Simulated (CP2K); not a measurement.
**SbH3S (SMILES [SH][SbH2]): PBE-D4/DZVP-MOLOPT-PBE0-GTH (core potential, ngrids 4)**

What is the energy difference between two shapes of SbH3S at PBE-D4/DZVP-MOLOPT-PBE0-GTH (core potential, ngrids 4)? 

Program for the calculation: CP2K 2026.2.

3 further runs of the same task are left out: 2 that didn't finish, 1 set aside as unsound or not needed.

### Step 1. The structure to begin with

SbH3S: 5 atoms, total charge 0, spin state singlet. SMILES: `[SH][SbH2]`. The shape comes from GFN2-xTB, which is rough for such elements, and wasn't checked as a minimum. This is one conformer, not always the lowest.

Bond lengths: S1–Sb2 2.411 Å, S1–H3 1.324 Å, Sb2–H4 1.703 Å, Sb2–H5 1.694 Å. Angles: S1–Sb2–H4 92.4°, S1–Sb2–H5 90.0°, Sb2–S1–H3 95.9°, H4–Sb2–H5 88.2°.

### Step 2. Energy and gradient at PBE-D4/DZVP-MOLOPT-PBE0-GTH (core potential, ngrids 4)

Input file run.inp:

```
&GLOBAL
  PROJECT run
  RUN_TYPE ENERGY_FORCE
  PRINT_LEVEL MEDIUM
&END GLOBAL
&FORCE_EVAL
  METHOD QS
  &DFT
    BASIS_SET_FILE_NAME BASIS_MOLOPT_UZH
    POTENTIAL_FILE_NAME POTENTIAL_UZH
    ! Quickstep
    &QS
      METHOD GAPW_XC
      EPS_DEFAULT 1.0E-10
    &END QS
    &MGRID
      CUTOFF 250
      REL_CUTOFF 60
      NGRIDS 4
    &END MGRID
    &POISSON
      PERIODIC NONE
      POISSON_SOLVER WAVELET
    &END POISSON
    ! SCF settings
    &SCF
      SCF_GUESS ATOMIC
      EPS_SCF 5.0E-07
      MAX_SCF 30
      &OT
        MINIMIZER DIIS
        PRECONDITIONER FULL_ALL
      &END OT
      &OUTER_SCF
        EPS_SCF 5.0E-07
        MAX_SCF 8
      &END OUTER_SCF
    &END SCF
    &XC
      &XC_FUNCTIONAL PBE
      &END XC_FUNCTIONAL
      &VDW_POTENTIAL
        POTENTIAL_TYPE PAIR_POTENTIAL
        &PAIR_POTENTIAL
          TYPE DFTD4
          REFERENCE_FUNCTIONAL PBE
        &END PAIR_POTENTIAL
      &END VDW_POTENTIAL
    &END XC
    ! extra output
    &PRINT
      &MOMENTS
        PERIODIC F
        REFERENCE COM
        MAX_MOMENT 1
      &END MOMENTS
      &MO_CUBES
        NLUMO 1
        NHOMO -1
        WRITE_CUBE F
      &END MO_CUBES
      &HIRSHFELD OFF
      &END HIRSHFELD
    &END PRINT
  &END DFT
  ! atoms, cell and kinds
  &SUBSYS
    ! box in angstrom
    &CELL
      ABC 10.7 10.7 10.7
      PERIODIC NONE
    &END CELL
    &COORD
      SCALED T
      S    0.59087757   0.43445935   0.58025140
      Sb   0.49491495   0.56018458   0.41974860
      H    0.55804486   0.32529299   0.53224299
      H    0.39898131   0.63230234   0.52423084
      H    0.60101869   0.67470701   0.44589533
    &END COORD
    &KIND S
      BASIS_SET DZVP-MOLOPT-PBE0-GTH-q6
      POTENTIAL GTH-PBE-q6
    &END KIND
    &KIND Sb
      BASIS_SET DZVP-MOLOPT-PBE0-GTH-q5
      POTENTIAL GTH-PBE-q5
    &END KIND
    &KIND H
      BASIS_SET DZVP-MOLOPT-PBE0-GTH-q1
      POTENTIAL GTH-PBE-q1
    &END KIND
  &END SUBSYS
  &PRINT
    &FORCES ON
    &END FORCES
  &END PRINT
&END FORCE_EVAL
```

Launch:

```console
$ OMP_NUM_THREADS=1 cp2k.psmp -i run.inp > run.out 2>&1
```

What it wrote, shortened:

```text
CP2K| version string:                                       CP2K version 2026.2
[...]
 GLOBAL| Method name                                                        CP2K
[...]
 GLOBAL| Run type                                                   ENERGY_FORCE
[...]
 DFT| Spin restricted Kohn-Sham (RKS) calculation                            RKS
 DFT| Multiplicity                                                             1
[...]
 DFT| Charge                                                                   0
[...]
 FUNCTIONAL| PBE:
[...]
 QS| Method:                                                             GAPW_XC
[...]
 QS| Density cutoff [a.u.]:                                                125.0
[...]
 QS| Relative density cutoff [a.u.]:                                        30.0
[...]
                             - Atoms:                                          5
[...]
                             - Spherical basis functions:                     41
[...]
 Number of electrons:                                                         14
[...]
     1 OT DIIS     0.15E+00    2.4     0.22611747       -16.0956739387 -1.61E+01
[...]
    30 OT DIIS     0.15E+00    1.7     0.00000038       -17.4656122600 -4.62E-12
  *** SCF run converged in    30 steps ***
[...]
  Overlap energy of the core charge distribution:               0.00000100372946
  Self energy of the core charge distribution:                -40.34501766468999
  Core Hamiltonian energy:                                      9.37431513943881
  Hartree energy:                                              18.16900041820646
  Exchange-correlation energy:                                 -4.62506950323143
  Dispersion energy:                                           -0.00376083821571
[...]
                     Mulliken Population Analysis
 #  Atom  Element  Kind  Atomic population                           Net charge
       1     S        1          6.288171                             -0.288171
       2     Sb       2          4.690057                              0.309943
       3     H        3          0.958677                              0.041323
       4     H        3          1.031874                             -0.031874
       5     H        3          1.031220                             -0.031220
 # Total charge                             14.000000                  0.000000
[...]
  Dipole moment [Debye]
    X= -0.8104753E+00 Y=  0.3724088E+00 Z= -0.1242176E+01  Total=      1.5292349
[...]
 HOMO - LUMO gap [eV] :    3.965600
 ENERGY| Total FORCE_EVAL ( QS ) energy [hartree]            -17.465612259985921
 FORCES| Atomic forces [hartree/bohr]
 FORCES|   Atom     x               y               z               |f|
 FORCES|      1  1.15761575E-02  4.24734482E-03  1.75656094E-02   2.14615469E-02
 FORCES|      2 -6.92080748E-03 -1.46869839E-03 -1.19450214E-02   1.38830179E-02
 FORCES|      3 -4.55598516E-03 -1.34164567E-02 -7.80572199E-03   1.61767613E-02
 FORCES|      4 -6.58184236E-03  3.94823769E-03  2.95604812E-03   8.22480700E-03
 FORCES|      5  6.54699151E-03  6.75511871E-03 -7.53441273E-04   9.43728777E-03
 FORCES| Sum     6.45140220E-05  6.55461393E-05  1.74729088E-05
 FORCES| Total atomic force                                       9.36144111E-05
[...]
```

Run time: 59 s. Hardware: 1 thread of AMD EPYC 7R43 (Zen 3), shared host; peak memory 0.65 GiB.

### Step 3. The distorted shape, same level

Input file molecule.inp:

```
&GLOBAL
   PROJECT molecule
   RUN_TYPE ENERGY_FORCE
   PRINT_LEVEL MEDIUM
&END GLOBAL

&FORCE_EVAL
   METHOD QS
   &DFT
      BASIS_SET_FILE_NAME BASIS_MOLOPT_UZH
      POTENTIAL_FILE_NAME POTENTIAL_UZH
      &QS
         METHOD GAPW_XC
         EPS_DEFAULT 1.0E-10
      &END QS
      &MGRID
         CUTOFF 250
         REL_CUTOFF 60
         NGRIDS 4
      &END MGRID
      &POISSON
         PERIODIC NONE
         POISSON_SOLVER WAVELET
      &END POISSON
      &SCF
         SCF_GUESS ATOMIC
         EPS_SCF 5.0E-07
         MAX_SCF 30
         &OT
            MINIMIZER DIIS
            PRECONDITIONER FULL_ALL
         &END OT
         &OUTER_SCF
            EPS_SCF 5.0E-07
            MAX_SCF 8
         &END OUTER_SCF
      &END SCF
      &XC
         &XC_FUNCTIONAL PBE
         &END XC_FUNCTIONAL
         &VDW_POTENTIAL
            POTENTIAL_TYPE PAIR_POTENTIAL
            &PAIR_POTENTIAL
               TYPE DFTD4
               REFERENCE_FUNCTIONAL PBE
            &END PAIR_POTENTIAL
         &END VDW_POTENTIAL
      &END XC
      &PRINT
         &MOMENTS
            PERIODIC F
            REFERENCE COM
            MAX_MOMENT 1
         &END MOMENTS
         &MO_CUBES
            NLUMO 1
            NHOMO -1
            WRITE_CUBE F
         &END MO_CUBES
         &HIRSHFELD OFF
         &END HIRSHFELD
      &END PRINT
   &END DFT
   &SUBSYS
      &CELL
         ABC 10.6 10.6 10.6
         PERIODIC NONE
      &END CELL
      &COORD
         SCALED T
         S    0.59617892   0.44283283   0.57942137
         Sb   0.49150929   0.56917160   0.42057863
         H    0.55783033   0.32885840   0.55267344
         H    0.39347844   0.64460840   0.51970259
         H    0.60652156   0.67114160   0.45273608
      &END COORD
      &KIND S
         BASIS_SET DZVP-MOLOPT-PBE0-GTH-q6
         POTENTIAL GTH-PBE-q6
      &END KIND
      &KIND Sb
         BASIS_SET DZVP-MOLOPT-PBE0-GTH-q5
         POTENTIAL GTH-PBE-q5
      &END KIND
      &KIND H
         BASIS_SET DZVP-MOLOPT-PBE0-GTH-q1
         POTENTIAL GTH-PBE-q1
      &END KIND
   &END SUBSYS
   &PRINT
      &FORCES ON
      &END FORCES
   &END PRINT
&END FORCE_EVAL
```

Launch:

```console
$ OMP_NUM_THREADS=1 cp2k.psmp -i molecule.inp > molecule.out 2>&1
```

What it wrote, shortened:

```text
CP2K| version string:                                       CP2K version 2026.2
[...]
 GLOBAL| Method name                                                        CP2K
[...]
 GLOBAL| Run type                                                   ENERGY_FORCE
[...]
 DFT| Spin restricted Kohn-Sham (RKS) calculation                            RKS
 DFT| Multiplicity                                                             1
[...]
 DFT| Charge                                                                   0
[...]
 FUNCTIONAL| PBE:
[...]
 QS| Method:                                                             GAPW_XC
[...]
 QS| Density cutoff [a.u.]:                                                125.0
[...]
 QS| Relative density cutoff [a.u.]:                                        30.0
[...]
                             - Atoms:                                          5
[...]
                             - Spherical basis functions:                     41
[...]
 Number of electrons:                                                         14
[...]
     1 OT DIIS     0.15E+00    2.2     0.21723746       -16.1111978006 -1.61E+01
[...]
    28 OT DIIS     0.15E+00    1.9     0.00000042       -17.4616156670 -1.09E-11
  *** SCF run converged in    28 steps ***
[...]
  Overlap energy of the core charge distribution:               0.00000154163794
  Self energy of the core charge distribution:                -40.34501766468999
  Core Hamiltonian energy:                                      9.40533209167988
  Hartree energy:                                              18.15226433348394
  Exchange-correlation energy:                                 -4.63461882477477
  Dispersion energy:                                           -0.00375072317934
[...]
  Dipole moment [Debye]
    X= -0.9988224E+00 Y=  0.4380844E+00 Z= -0.1140157E+01  Total=      1.5778219
[...]
 HOMO - LUMO gap [eV] :    3.787035
 ENERGY| Total FORCE_EVAL ( QS ) energy [hartree]            -17.461615667014946
[...]
```

Wall time 61 s (1 thread of AMD EPYC 7R43 (Zen 3), shared host); peak memory 0.65 GiB.

### Step 4. Results

At PBE-D4/DZVP-MOLOPT-PBE0-GTH (core potential, ngrids 4):

| quantity | value |
| --- | --- |
| first shape: total energy | -17.46561 Eh |
| first shape: dipole moment | 1.53 D |
| first shape: HOMO energy | -5.76 eV |
| first shape: LUMO energy | -1.80 eV |
| first shape: HOMO–LUMO gap | 3.97 eV |
| first shape: dispersion energy | -9.87 kJ/mol |
| first shape: largest force on an atom | 1.104 eV/Å |
| distorted shape: total energy | -17.46162 Eh |
| distorted shape: dipole moment | 1.58 D |
| distorted shape: HOMO energy | -5.70 eV |
| distorted shape: LUMO energy | -1.91 eV |
| distorted shape: HOMO–LUMO gap | 3.79 eV |
| distorted shape: dispersion energy | -9.85 kJ/mol |
| distorted shape: largest force on an atom | 1.589 eV/Å |
| energy change with the atoms displaced | 0.109 eV |

With the atoms displaced the energy rises by 0.11 eV (10.5 kJ/mol). The first shape isn't relaxed at this level, so the change isn't measured from a minimum. The largest force (first shape) is 1.10 eV/Å: the shape isn't a stationary point for this species at this level.
